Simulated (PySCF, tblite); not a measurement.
**C₅H₈ClFGe: geometry, infrared bands and NMR shifts**

What infrared bands and NMR shifts should C₅H₈ClFGe (`FC1=[CH][Ge@@H]([CH2]Cl)[CH2]C1`) show?

Programs: tblite 0.8.0 and PySCF 2.14.0, with density-fitted response routines of our own. Each step states its level of theory. These are calculated values for one molecule in the gas phase, unless marked as measured. Atoms count from 0, in the outputs and in this text.

## 1. The starting structure

16 atoms, charge 0, multiplicity 1; geometry from: force field or distance geometry start.

Bonds of the start (Å): F0–C1 1.38, C1–C2 1.33, C2–Ge3 1.94, Ge3–C4 1.90, C4–Cl5 1.76, Ge3–C6 1.98, C6–C7 1.49, C7–C1 1.46, C2–H8 1.07, Ge3–H9 1.53, C4–H10 1.13, C4–H11 1.13, C6–H12 1.12, C6–H13 1.10, C7–H14 1.15, C7–H15 1.12.

## 2. Optimising the geometry with GFN2-xTB

Job settings and geometry (Å):

```
{"job": {"kind": "relax", "xc": "GFN2-xTB", "basis": "xTB"}, "charge": 0, "multiplicity": 1}
F     -2.343700     1.710900    -1.308000
C     -1.403300     0.855500    -0.781700
C     -0.468300     0.320500    -1.557200
Ge     0.656800    -0.809800    -0.460700
C      2.281300    -0.005500     0.099000
Cl     2.251200     0.822000     1.649500
C     -0.749200    -0.820300     0.938300
C     -1.346900     0.515500     0.634100
H     -0.315500     0.446600    -2.604100
H      0.807800    -2.219300    -1.044400
H      2.628100     0.691800    -0.714600
H      3.091800    -0.787800     0.155000
H     -0.278100    -0.827500     1.950300
H     -1.450400    -1.646900     0.762000
H     -2.434600     0.435200     0.983400
H     -0.934400     1.328000     1.287700
```

Started as:

```bash
> OMP_NUM_THREADS=1 python probes_run.py task.json out
```

This one command runs all jobs of the session in turn.

**Question.** This job is followed by: GFN2-xTB harmonic vibrations, gas phase; GIAO PBE0/pcSseg-1 NMR shielding, non-relativistic, gas phase. Predict these results of the whole session: strongest single infrared mode (GFN2-xTB); zero-point energy (GFN2-xTB); 13C shifts against TMS (PBE0/pcSseg-1); 1H shifts against TMS (PBE0/pcSseg-1); 19F shifts against CFCl3 (PBE0/pcSseg-1); 73Ge shifts against GeMe4 (PBE0/pcSseg-1); 35Cl shifts against HCl (PBE0/pcSseg-1); surface potential, least and greatest.

As calculated:

| quantity | value |
| --- | --- |
| strongest single infrared mode (GFN2-xTB) | 1874 cm⁻¹, 506 km/mol |
| zero-point energy (GFN2-xTB) | 70.5 kcal/mol |
| 13C shifts against TMS (PBE0/pcSseg-1) | 186.9, 98.1, 36.3, 34.9, 10.9 ppm |
| 1H shifts against TMS (PBE0/pcSseg-1) | 5.33, 5.23, 3.28, 3.22, 2.87, 2.51, 1.48, 1.33 ppm |
| 19F shifts against CFCl3 (PBE0/pcSseg-1) | -67.5 ppm |
| 73Ge shifts against GeMe4 (PBE0/pcSseg-1) | -13 ppm |
| 35Cl shifts against HCl (PBE0/pcSseg-1) | 10 ppm |
| surface potential, least and greatest | -0.84 V and 1.13 V |

In words: Over 106 steps the energy fell by 0.705 eV; of the close pairs, Ge3–C4 changed most, 1.897 to 2.002 Å. All 42 modes are real, so the xTB geometry is a minimum. The strongest single mode, at 1874 cm⁻¹, moves mainly H9. Unscaled tight-binding wavenumbers are off by several per cent, some by more. Its intensities can rank the bands wrongly. At PBE0/pcSseg-1: The largest span, 280 ppm, is at F0, where the paramagnetic term is -235 ppm. Spin-orbit coupling is left out, which matters for shieldings and couplings at and beside the heavy atoms.

Wall times with 16 atoms in the input: PBE0/pcSseg-1 NMR shielding in PySCF, 56 s, on one thread of Arm Neoverse V1. Time covers all that its run computed. The hosts were shared with other jobs.
